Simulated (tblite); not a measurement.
# C2H8InN (SMILES C[N](C)[InH2]), step by step

We compute a geometry optimisation (GFN2-xTB), then vibrational wavenumbers, then a short trajectory (GFN2-xTB), then the response to a field (GFN2-xTB) of C2H8InN. 

The calculation is run with tblite 0.8.0.

7 further runs of the same task are left out: 2 that didn't finish, 5 set aside as unsound or not needed.

## (1) Starting point

C2H8InN has 12 atoms, charge 0, and is taken as a singlet. SMILES: `C[N](C)[InH2]`. Geometry: a GFN2-xTB relaxation, a rough one for these elements and not checked as a minimum. The run starts from this shape.

Bond lengths: C1–N2 1.442 Å, N2–C3 1.441 Å, N2–In4 2.033 Å, C1–H5 1.096 Å, C1–H6 1.101 Å, C1–H7 1.097 Å, C3–H8 1.101 Å, C3–H9 1.096 Å, C3–H10 1.098 Å, In4–H11 1.720 Å, In4–H12 1.721 Å. Some angles: C1–N2–C3 113.9°, C1–N2–In4 120.1°, C3–N2–In4 120.4°, N2–C1–H5 108.8°, N2–C1–H6 112.5°, N2–C1–H7 110.5°, N2–C3–H8 112.4°, N2–C3–H9 108.8°, N2–C3–H10 110.5°, N2–In4–H11 116.8°.

## (2) A structure relaxation at GFN2-xTB (run 1)

The input, script.py:

```python
import json
import numpy as np
from tblite.interface import Calculator
from scipy.optimize import minimize

symbols = ["C", "N", "C", "In", "H", "H", "H", "H", "H", "H", "H", "H"]
numbers = np.array([6, 7, 6, 49, 1, 1, 1, 1, 1, 1, 1, 1])
positions = np.array([
    [-0.245250, 1.375600, -0.357130],
    [0.168420, 0.014920, -0.121780],
    [0.962260, -0.157210, 1.068910],
    [-0.933530, -1.527120, -0.857180],
    [-0.921340, 1.394410, -1.219510],
    [-0.764730, 1.813630, 0.509670],
    [0.622670, 2.007330, -0.585450],
    [0.467720, 0.246960, 1.965840],
    [1.145360, -1.226940, 1.218930],
    [1.931230, 0.346870, 0.961430],
    [-1.981180, -1.171570, -2.174540],
    [-0.451630, -3.116870, -0.409190],
]) / 0.529177210903

calculator = Calculator("GFN2-xTB", numbers, positions, charge=0, uhf=0)
calculator.set("verbosity", 0)
calculator.set("accuracy", 0.1)
last, frames, energies, grads = [None], [], [], []

def fun(x):
    calculator.update(x.reshape(-1, 3))
    last[0] = calculator.singlepoint(last[0])
    return float(last[0].get('energy')), last[0].get('gradient').ravel()

def show(x):
    e, g = fun(x)
    frames.append(x.reshape(-1, 3).tolist())
    energies.append(e)
    grads.append(g.reshape(-1, 3).tolist())
    print(f"{len(energies) - 1:4d} {e:16.9f} {np.abs(g).max():12.3e} {np.linalg.norm(g):12.3e}")

print("step      energy/Eh       max grad     grad norm")
show(positions.ravel())
opt = minimize(fun, positions.ravel(), jac=True, method="BFGS", callback=show, options={"gtol": 0.0001, "maxiter": 500})
print("converged:", opt.success, "-", opt.message)
fun(opt.x)
wfn = last[0]
final = opt.x.reshape(-1, 3)
print("final geometry (angstrom)")
for s, p in zip(symbols, final * 0.529177210903):
    print(f"{s:<2} {p[0]:12.6f} {p[1]:12.6f} {p[2]:12.6f}")
print(f"Total energy: {wfn.get('energy') * 27.211386:.8f} eV")
eps = np.atleast_2d(wfn.get("orbital-energies")) * 27.211386
occ = np.atleast_2d(wfn.get("orbital-occupations"))
filled = occ.sum(axis=0) if eps.shape[0] == 1 else occ[0]
homo = np.nonzero(filled > 0.5)[0].max()
print(f"HOMO {eps[0, homo]:.4f} eV")
if homo + 1 < eps.shape[1]:
    print(f"LUMO {eps[0, homo + 1]:.4f} eV, gap {eps[0, homo + 1] - eps[0, homo]:.4f} eV")
mu = wfn.get("dipole") * 2.541746
print(f"|mu|: {np.linalg.norm(mu):.4f} D, components " + " ".join(f"{c:.4f}" for c in mu))
q = wfn.get("charges")
print("Charges:", " ".join(f"{s}{i + 1}={c:+.4f}" for i, (s, c) in enumerate(zip(symbols, q))))
out = {k: np.asarray(wfn.get(k)).tolist() for k in ("energy", "gradient", "charges", "dipole", "orbital-energies", "orbital-occupations")}
out.update(symbols=symbols, positions=(positions * 0.529177210903).tolist(), final=final.tolist(), frames=frames, step_energies=energies, grads=grads, success=bool(opt.success))
json.dump(out, open("results.json", "w"))
```

Command:

```
$ python script.py
```

The program printed:

```text
step      energy/Eh       max grad     grad norm
   0    -12.446392758    2.217e-04    4.817e-04
   1    -12.446392935    1.254e-04    2.712e-04
   2    -12.446393039    7.395e-05    1.576e-04
converged: True - Optimization terminated successfully.
final geometry (angstrom)
C     -0.245310     1.375517    -0.357006
N      0.168478     0.015160    -0.121830
C      0.962172    -0.157133     1.068768
In    -0.933593    -1.527163    -0.857149
H     -0.921366     1.394409    -1.219600
H     -0.764698     1.813589     0.509760
H      0.622759     2.007374    -0.585485
H      0.467602     0.247050     1.966045
H      1.145429    -1.227218     1.218934
H      1.931351     0.346927     0.961356
H     -1.981189    -1.171625    -2.174662
H     -0.451634    -3.116877    -0.409130
Total energy: -338.68360528 eV
HOMO -9.2317 eV
LUMO -6.8266 eV, gap 2.4051 eV
|mu|: 1.0489 D, components -0.1537 0.6329 0.8222
Charges: C1=-0.0199 N2=-0.2424 C3=-0.0198 In4=+0.1660 H5=+0.0559 H6=+0.0253 H7=+0.0355 H8=+0.0251 H9=+0.0557 H10=+0.0354 H11=-0.0587 H12=-0.0581
```

Wall time 0.42 s (1 thread of Arm Neoverse V2, shared host).

Steps, from the record of the run:

```
step  energy from the first frame kept (eV)  largest force (eV/Å)
   0                                 0.0000                0.0118
   1                                 0.0000                0.0067
   2                                 0.0000                0.0040
```

## (3) Vibrational wavenumbers at GFN2-xTB (run 2)

The input, geom.xyz:

```xyz
12
start geometry
C     -0.245310     1.375517    -0.357006
N      0.168478     0.015160    -0.121830
C      0.962172    -0.157133     1.068768
In    -0.933593    -1.527163    -0.857149
H     -0.921366     1.394409    -1.219600
H     -0.764698     1.813589     0.509760
H      0.622759     2.007374    -0.585485
H      0.467602     0.247050     1.966045
H      1.145429    -1.227218     1.218934
H      1.931351     0.346927     0.961356
H     -1.981189    -1.171625    -2.174662
H     -0.451634    -3.116877    -0.409130
```

The input, calc.py:

```python
import json
import numpy as np
from tblite.interface import Calculator
from tblite.interface import symbols_to_numbers
from ase.data import atomic_masses

symbols = list(map(str, np.loadtxt("geom.xyz", skiprows=2, usecols=0, dtype=str, ndmin=1)))
numbers = np.array(symbols_to_numbers(symbols))
positions = np.loadtxt("geom.xyz", skiprows=2, usecols=(1, 2, 3), ndmin=2) / 0.5291772

calc = Calculator("GFN2-xTB", numbers, positions, charge=0, uhf=0)
calc.set("verbosity", 0)
calc.set("accuracy", 0.01)
sp = calc.singlepoint()
h = 0.01  # bohr
n = positions.size
H, D = np.zeros((n, n)), np.zeros((n, 3))
for a in range(n):
    g, d = [], []
    for sign in (1, -1):
        x = positions.ravel().copy()
        x[a] += sign * h
        calc.update(x.reshape(-1, 3))
        y = calc.singlepoint()
        g.append(y.get('gradient').ravel())
        d.append(y.get('dipole'))
    H[a], D[a] = (g[0] - g[1]) / (2 * h), (d[0] - d[1]) / (2 * h)
mass = np.repeat(atomic_masses[numbers], 3)
H = (H + H.T) / 2 / np.sqrt(np.outer(mass, mass))
# project out translations and rotations
com = positions - atomic_masses[numbers] @ positions / atomic_masses[numbers].sum()
T = [np.tile(v, len(numbers)) for v in np.eye(3)] + [np.cross(com, v).ravel() for v in np.eye(3)]
U, sv, _ = np.linalg.svd((np.array(T) * np.sqrt(mass)).T)
Q = U[:, (sv > 1e-3 * sv.max()).sum():]
w, V = np.linalg.eigh(Q.T @ H @ Q)
freq = np.sign(w) * np.sqrt(np.abs(w)) * 5140.487
inten = (((Q @ V).T / np.sqrt(mass)) @ D) ** 2
inten = inten.sum(axis=1) * 974.88
print(f"E = {sp.get('energy'):.8f} Eh, max gradient {np.abs(sp.get('gradient')).max():.2e} Eh/bohr")
print("mode   frequency/cm^-1   IR/(km/mol)")
for i, (v, s) in enumerate(zip(freq, inten), 1):
    print(f"{i:4d} {v:14.2f} {s:14.3f}")
zpe = freq[freq > 0].sum() / 2 / 219474.63
print(f"imaginary modes: {(freq < -10).sum()}, zero-point energy {zpe:.6f} Eh = {zpe * 627.5095:.4f} kcal/mol")
out = {k: np.asarray(sp.get(k)).tolist() for k in ("energy", "gradient", "charges", "dipole", "orbital-energies", "orbital-occupations")}
out.update(symbols=symbols, positions=(positions * 0.529177210903).tolist(), frequencies=freq.tolist(), intensities=inten.tolist(), zpe=zpe)
json.dump(out, open("results.json", "w"))
```

Command:

```
$ python calc.py
```

The program printed:

```text
E = -12.44639304 Eh, max gradient 7.35e-05 Eh/bohr
mode   frequency/cm^-1   IR/(km/mol)
   1         128.90         19.676
   2         148.78          0.087
   3         191.82          0.013
   4         252.31          5.103
   5         254.62          0.951
   6         266.67         13.471
   7         350.05         69.577
   8         370.62         73.892
   9         457.12          3.775
  10         565.06        266.763
  11         954.31         22.057
  12        1052.01          0.088
  13        1088.61          0.013
  14        1111.52         15.284
  15        1193.43         37.419
  16        1218.63          2.208
  17        1402.78          0.025
  18        1408.65         12.892
  19        1444.49        232.110
  20        1457.28          2.473
  21        1461.89          8.781
  22        1490.87         24.888
  23        1497.66          0.790
  24        1556.16        732.668
  25        2824.15          7.475
  26        2825.92        144.171
  27        2883.67         12.851
  28        2889.97        168.359
  29        2909.00         41.358
  30        2910.66         32.369
imaginary modes: 0, zero-point energy 0.087863 Eh = 55.1352 kcal/mol
```

It took 0.34 s on 1 thread of Arm Neoverse V2, shared host.

## (4) Molecular dynamics at GFN2-xTB (coupling 0.02 1/fs, Bussi dynamics, md temperature 200 K, start temperature 200 K) (run 3)

Edit geom.xyz of step 3 so:

```diff
@@ -1,3 +1,3 @@
 12
-start geometry
+
 C     -0.245310     1.375517    -0.357006
```

The input, run.py:

```python
import json
import numpy as np
from ase.io import read
from tblite.ase import TBLite
from ase.units import Debye
from ase import units
from ase.md.velocitydistribution import MaxwellBoltzmannDistribution, Stationary, ZeroRotation
from ase.md.bussi import Bussi

atoms = read("geom.xyz")
start = atoms.get_positions()

atoms.calc = TBLite(method="GFN2-xTB", charge=0, multiplicity=1, verbosity=0)
MaxwellBoltzmannDistribution(atoms, temperature_K=200, rng=np.random.default_rng(238))
Stationary(atoms)
ZeroRotation(atoms)
dyn = Bussi(atoms, timestep=0.5 * units.fs, temperature_K=200, taut=50 * units.fs, rng=np.random.default_rng(238), trajectory="md.traj", logfile="-", loginterval=20)
dyn.run(400)
print(f"Potential energy: {atoms.get_potential_energy():.6f} eV")
print(f"Dipole: {np.linalg.norm(atoms.get_dipole_moment()) / Debye:.4f} D")
print("Charges:", np.round(atoms.get_charges(), 4))
print("Final positions (angstrom):")
for a in atoms:
    print(f"{a.symbol:<2} {a.x:12.6f} {a.y:12.6f} {a.z:12.6f}")
json.dump(dict(energy=atoms.get_potential_energy(), forces=atoms.get_forces().tolist(), dipole=atoms.get_dipole_moment().tolist(), charges=atoms.get_charges().tolist(),
               symbols=atoms.get_chemical_symbols(), start=start.tolist(), final=atoms.positions.tolist()), open("results.json", "w"))
```

Command:

```
$ python run.py
```

The program printed:

```text
Time[ps]      Etot[eV]     Epot[eV]     Ekin[eV]    T[K]
0.0000        -338.3703    -338.6836       0.3133   202.0
0.0100        -338.3331    -338.5284       0.1952   125.9
0.0200        -338.3249    -338.4448       0.1199    77.3
0.0300        -338.2631    -338.4453       0.1822   117.4
0.0400        -338.2288    -338.4037       0.1749   112.7
0.0500        -338.2424    -338.4044       0.1620   104.4
0.0600        -338.2063    -338.4243       0.2179   140.5
0.0700        -338.2034    -338.5542       0.3508   226.1
0.0800        -338.1931    -338.4933       0.3002   193.6
0.0900        -338.1650    -338.3698       0.2048   132.1
0.1000        -338.2101    -338.4071       0.1970   127.0
0.1100        -338.2972    -338.5021       0.2050   132.1
0.1200        -338.3098    -338.4615       0.1517    97.8
0.1300        -338.3174    -338.4908       0.1734   111.8
0.1400        -338.2900    -338.5701       0.2801   180.6
0.1500        -338.3043    -338.5346       0.2303   148.5
0.1600        -338.1878    -338.4059       0.2180   140.6
0.1700        -338.1680    -338.3011       0.1331    85.8
0.1800        -338.2197    -338.4442       0.2245   144.7
0.1900        -338.1977    -338.4858       0.2880   185.7
0.2000        -338.1742    -338.3593       0.1851   119.3
Potential energy: -338.359305 eV
Dipole: 1.4414 D
Charges: [-0.0245 -0.2393 -0.0368  0.1561  0.052   0.0298  0.0395  0.041   0.062
  0.051  -0.0603 -0.0705]
Final positions (angstrom):
C     -0.255514     1.452346    -0.379976
N      0.116943     0.044351    -0.101640
C      0.995908    -0.200581     1.083038
In    -0.931751    -1.530022    -0.856677
H     -0.862840     1.494157    -1.297156
H     -0.909401     1.924285     0.346590
H      0.691751     2.043975    -0.435604
H      0.701092     0.223076     2.028993
H      0.896467    -1.313918     1.188167
H      2.007964    -0.002850     0.860667
H     -1.954202    -1.538137    -2.282141
H     -0.296662    -3.014648    -0.372959
```

It took 1.5 s on 1 thread of Arm Neoverse V2, shared host.

The path in brief:

```
step  potential energy change (eV)  largest force (eV/Å)  temperature (K)
   0                        0.0000                0.0040              202
  20                        0.1552                1.7158              126
  40                        0.2388                1.8397               77
  60                        0.2383                1.6777              117
  80                        0.2799                1.3385              113
 100                        0.2792                1.6137              104
 120                        0.2593                2.3807              140
 140                        0.1294                1.2467              226
 160                        0.1903                1.8870              194
 180                        0.3138                2.4003              132
 200                        0.2765                1.6770              127
 220                        0.1815                1.5374              132
 240                        0.2221                1.0340               98
 260                        0.1928                1.5268              112
 280                        0.1135                1.7806              181
 300                        0.1490                1.9400              148
 320                        0.2777                2.0352              141
 340                        0.3825                2.3287               86
 360                        0.2394                1.5731              145
 380                        0.1979                1.2564              186
 400                        0.3243                2.8787              119
```

## (5) The polarisability at GFN2-xTB (run 4)

The input, molecule.xyz:

```xyz
12

C     -0.245310     1.375517    -0.357006
N      0.168478     0.015160    -0.121830
C      0.962172    -0.157133     1.068768
In    -0.933593    -1.527163    -0.857149
H     -0.921366     1.394409    -1.219600
H     -0.764698     1.813589     0.509760
H      0.622759     2.007374    -0.585485
H      0.467602     0.247050     1.966045
H      1.145429    -1.227218     1.218934
H      1.931351     0.346927     0.961356
H     -1.981189    -1.171625    -2.174662
H     -0.451634    -3.116877    -0.409130
```

The input, calc.py:

```python
import json
import numpy as np
from tblite.interface import Calculator
from tblite.library import ffi
from tblite.interface import symbols_to_numbers

symbols = list(map(str, np.loadtxt("molecule.xyz", skiprows=2, usecols=0, dtype=str, ndmin=1)))
numbers = np.array(symbols_to_numbers(symbols))
positions = np.loadtxt("molecule.xyz", skiprows=2, usecols=(1, 2, 3), ndmin=2) / 0.5291772

def dipole(field):
    calculator = Calculator("GFN2-xTB", numbers, positions, charge=0, uhf=0)
    calculator.set("verbosity", 0)
    calculator.set("accuracy", 0.01)
    calculator.add("electric-field", ffi.new("double[3]", list(field)))
    return calculator.singlepoint()

F = 0.002  # field step, atomic units
sp = dipole([0.0, 0.0, 0.0])
alpha = np.array([(dipole(F * v).get('dipole') - dipole(-F * v).get('dipole')) / (2 * F) for v in np.eye(3)])
print(f"E = {sp.get('energy'):.8f} Eh")
print("polarizability tensor (bohr^3)")
for row in alpha:
    print("".join(f"{v:12.4f}" for v in row))
w = np.linalg.eigvalsh((alpha + alpha.T) / 2)
print("principal values", np.round(w, 3), " isotropic %.3f" % w.mean())
out = {k: np.asarray(sp.get(k)).tolist() for k in ("energy", "gradient", "charges", "dipole", "orbital-energies", "orbital-occupations")}
out.update(symbols=symbols, positions=(positions * 0.529177210903).tolist(), alpha=alpha.tolist())
json.dump(out, open("results.json", "w"))
```

Command:

```
$ python calc.py
```

The program printed:

```text
E = -12.44639304 Eh
polarizability tensor (bohr^3)
     52.2380      9.5276     16.1206
      9.5284     70.0640      3.8167
     16.1194      3.8169     49.1837
principal values [34.13  58.955 78.4  ]  isotropic 57.162
```

Wall time 0.14 s (1 thread of Arm Neoverse V2, shared host).

## (6) Summary of results

| quantity | value |
| --- | --- |
| run 1, GFN2-xTB: total energy at the end | -12.44639 Eh |
| run 1, GFN2-xTB: dipole moment | 1.05 D |
| run 1, GFN2-xTB: HOMO energy | -9.23 eV |
| run 1, GFN2-xTB: LUMO energy | -6.83 eV |
| run 1, GFN2-xTB: HOMO–LUMO gap | 2.41 eV |
| run 2, GFN2-xTB: largest force on an atom | 0.004 eV/Å |
| run 2, GFN2-xTB: lowest harmonic wavenumber | 129 cm⁻¹ |
| run 2, GFN2-xTB: highest harmonic wavenumber | 2911 cm⁻¹ |
| run 2, GFN2-xTB: zero-point energy | 230.7 kJ/mol |
| run 3, GFN2-xTB: potential energy of the last frame | -12.43448 Eh |
| run 4, GFN2-xTB: mean static polarisability | 57.2 bohr³ |

In words: The optimisation (run 1, GFN2-xTB) took 2 steps and changed the energy by -0.000 eV. Mulliken charges (run 1, GFN2-xTB) run from -0.24 on N2 to +0.17 on In4. All 30 modes (run 2, GFN2-xTB) are real, so the shape is a minimum at this level. Mulliken charges (run 2, GFN2-xTB) run from -0.24 on N2 to +0.17 on In4. Mulliken charges (run 4, GFN2-xTB) run from -0.24 on N2 to +0.17 on In4. The run spans only 200 fs, so it is not equilibrated: the temperature averages 134 K over its second half, against 202 K at the start, as kinetic energy flows into the vibrations of a start near a minimum.
